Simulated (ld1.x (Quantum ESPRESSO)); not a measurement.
# Pseudopotential generation for Cu: RRKJ, LDA (PW92)

Aim: build the potential from the settings below, then test how well it stands in for the atom: other configurations, scattering, ghost states and the plane-wave cutoff that it needs.

The numbers are computed with ld1.x (Quantum ESPRESSO) 7.5 (LDA (PW92), scalar-relativistic, spin-unpolarised reference atom).

## (1) Settings

Typed settings, in words:

```json
{
 "element": "copper (Cu, Z = 29)",
 "type": "norm-conserving RRKJ (Kleinman–Bylander form)",
 "frozen core": "[Ne]",
 "valence charge": "19",
 "reference configuration": "3s2 3p6 3d10 4s1 4p0",
 "partial waves": "3p (bound): rc 1.20 bohr; 3d (bound): rc 0.80 bohr; 3s (bound): rc 1.20 bohr",
 "occupied shells without a wave": "4s",
 "local potential": "the s channel",
 "core correction": "a·sin(br)/r model core inside 0.40 bohr"
}
```

The outer shells as boxes (Hund's rule for the drawing; the calculation is spin-unpolarised):

```
[Ne] core
3s [↑↓]
3p [↑↓][↑↓][↑↓]
3d [↑↓][↑↓][↑↓][↑↓][↑↓]
4s [↑ ]
4p [  ][  ][  ]
```

The nodes and maxima of the atom's own shells, from an earlier all-electron run, set the scale for the radii.

All-electron outer shells of the reference configuration (LDA (PW92), scalar-relativistic, ld1.x):

```
shell  level (eV)  outermost node (bohr)  outermost maximum (bohr)
   2s    -1060.39                   0.07                      0.20
   2p     -916.43                      –                      0.16
   3s     -114.15                   0.29                      0.61
   3p      -72.03                   0.26                      0.62
   3d       -5.32                      –                      0.60
   4s       -4.86                   0.89                      2.24
   4p       -0.78                   0.98                      3.52
```

## (2) Generation

Cu.in reads:

```
 &input
   title='Cu', zed=29., rel=1, dft='PW', iswitch=3,
   config='[Ar] 3d10 4s1 4p0',
   nld=3, rlderiv=1.30, eminld=-10.0, emaxld=5.0, deld=0.04
 /
 &inputp
   pseudotype=2, tm=.false., lloc=0,
   nlcc=.true., rcore=0.40,
   file_pseudopw='Cu.UPF', file_wfcaegen='ae.wfc', file_wfcncgen='nc.wfc', file_beta='beta', file_chi='chi'
 /
3
3P  2  1   6.00   0.00  1.20  1.20  0.0
3D  3  2  10.00   0.00  0.80  0.80  0.0
3S  1  0   2.00   0.00  1.20  1.20  0.0
 &test
   configts(1)='3s2 3p6 3d10 4s1 4p0'
 /
```

Command:

```bash
$ ld1.x < Cu.in > Cu.out
```

The output, Cu.out (without the banner and most projector matrices):

```text
     Program LD1 v.7.5
     --------------------------- All-electron run ----------------------------

     Cu
     scalar relativistic calculation

     atomic number is 29.00
     dft =PW   lsd =0 sic =0 latt =0  beta=0.20 tr2=1.0E-14
     Exchange-correlation= PW
                           (   1   4   0   0   0   0   0)
     mesh =1199 r(mesh) = 100.25372 a.u. xmin = -7.00 dx = 0.01250
     1 Ry =  13.60569312 eV, c = 137.03599908

     n l     nl                  e(Ry)          e(Ha)          e(eV)
     1 0     1S 1( 2.00)      -649.2397      -324.6199     -8833.3565
     2 0     2S 1( 2.00)       -77.9374       -38.9687     -1060.3921
     2 1     2P 1( 6.00)       -67.3560       -33.6780      -916.4252
     3 0     3S 1( 2.00)        -8.3899        -4.1949      -114.1499
     3 1     3P 1( 6.00)        -5.2942        -2.6471       -72.0317
     3 2     3D 1(10.00)        -0.3913        -0.1957        -5.3240
     4 0     4S 1( 1.00)        -0.3571        -0.1785        -4.8581
     4 1     4P 1( 0.00)        -0.0574        -0.0287        -0.7816

     final scf error:  2.2E-16 reached in  23 iterations

     Etot =   -3304.526658 Ry,   -1652.263329 Ha,  -44960.375630 eV

     Ekin =    3352.277485 Ry,    1676.138742 Ha,   45610.058723 eV
     Encl =   -7962.292048 Ry,   -3981.146024 Ha, -108332.502157 eV
     Eh   =    1435.291357 Ry,     717.645679 Ha,   19528.133752 eV
     Exc  =    -129.803453 Ry,     -64.901727 Ha,   -1766.065949 eV

     normalization and overlap integrals

     s(1S/1S) =  1.000000  <r> =   0.0522  <r2> =    0.0037  r(max) =   0.0341
     s(2S/2S) =  1.000000  <r> =   0.2357  <r2> =    0.0655  r(max) =   0.1960
     s(2P/2P) =  1.000000  <r> =   0.2066  <r2> =    0.0524  r(max) =   0.1585
     s(3S/3S) =  1.000000  <r> =   0.7133  <r2> =    0.5890  r(max) =   0.6112
     s(3P/3P) =  1.000000  <r> =   0.7502  <r2> =    0.6671  r(max) =   0.6189
     s(3D/3D) =  1.000000  <r> =   1.0469  <r2> =    1.5705  r(max) =   0.5961
     s(4S/4S) =  1.000000  <r> =   2.8944  <r2> =    9.8876  r(max) =   2.2428
     s(4P/4P) =  1.000000  <r> =   4.8673  <r2> =   29.4081  r(max) =   3.5173

     ------------------------ End of All-electron run ------------------------

     --------------------- Generating NC pseudopotential ---------------------

      Generating local pot.: lloc=0, matching radius rcloc =   1.2000

      Computing core charge for nlcc:

       r > 0.40 : true rho core
       r < 0.40 : rho core = a sin(br)/r    a=  29.68  b=   6.69

      Integrated core pseudo-charge :   3.27

      Wfc   3P  rcut= 1.200  Estimated cut-off energy=      126.66 Ry
      This function has    0 nodes for 0 < r <    1.200

      Wfc   3D  rcut= 0.805  Estimated cut-off energy=      357.40 Ry
      This function has    0 nodes for 0 < r <    0.805

     ------------------- End of pseudopotential generation -------------------

     [... the all-electron block is printed once more ...]


     Computing logarithmic derivative in   1.30209
     Computing logarithmic derivative in   1.30209
     Computing the partial wave expansion
       no projector for channel:   0
     R is outside the sphere for l=    1 j= 0.00
     R is outside the sphere for l=    2 j= 0.00

     ---------------------- Testing the pseudopotential ----------------------

     Cu
     scalar relativistic calculation

     atomic number is 29.00   valence charge is 19.00
     dft =PW   lsd =0 sic =0 latt =0  beta=0.20 tr2=1.0E-14
     mesh =1199 r(mesh) = 100.25372 xmin = -7.00 dx = 0.01250

     n l     nl             e AE (Ry)        e PS (Ry)    De AE-PS (Ry)
     1 0     3S   1( 2.00)       -8.38986       -8.38985       -0.00001
     2 1     3P   1( 6.00)       -5.29423       -5.29423       -0.00000
     3 2     3D   1(10.00)       -0.39130       -0.39131        0.00000
     2 0     4S   1( 1.00)       -0.35707       -0.42666        0.06960  !
     3 1     4P   1( 0.00)       -0.05745       -0.06264        0.00520  !

     eps = 3.0E-15  iter = 17

     Etot =   -3304.526658 Ry,   -1652.263329 Ha,  -44960.375630 eV
     Etotps =  -403.191372 Ry,    -201.595686 Ha,   -5485.698082 eV

     Ekin =     238.313373 Ry,     119.156687 Ha,    3242.418621 eV
     Encl =    -847.002885 Ry,    -423.501442 Ha,  -11524.061321 eV
     Ehrt =     353.885544 Ry,     176.942772 Ha,    4814.858107 eV
     Ecxc =     -47.401356 Ry,     -23.700678 Ha,    -644.928300 eV
     (Ecc =      -6.823832 Ry,      -3.411916 Ha,     -92.842965 eV)
     Epseu=    -100.986049 Ry,     -50.493024 Ha,   -1373.985188 eV

     ---------------------- End of pseudopotential test ----------------------
```

It took 1.7 s on 1 thread, shared host. (Generation and the later configuration tests together.)

All-electron and pseudo partial waves u(r) = r·R(r), from the program's wave files:

```csv
r (bohr),3d AE,3d PS
0.060,0.0314,0.0081
0.120,0.1521,0.0605
0.180,0.3253,0.1808
0.240,0.5048,0.3622
0.300,0.6626,0.5713
0.360,0.7869,0.7649
0.420,0.8758,0.9085
0.480,0.9322,0.9886
0.540,0.9618,1.0133
0.600,0.9703,1.0025
0.660,0.9632,0.9767
0.720,0.9451,0.9480
0.780,0.9193,0.9194
0.840,0.8887,0.8887
0.900,0.8552,0.8552
0.960,0.8203,0.8203
1.020,0.7849,0.7849
1.080,0.7497,0.7497
1.140,0.7152,0.7152
1.200,0.6817,0.6817
1.260,0.6495,0.6495
1.320,0.6186,0.6186
1.380,0.5890,0.5890
1.440,0.5609,0.5609
1.500,0.5342,0.5342
1.560,0.5087,0.5087
```

(Part 1 of 2 ends here.)
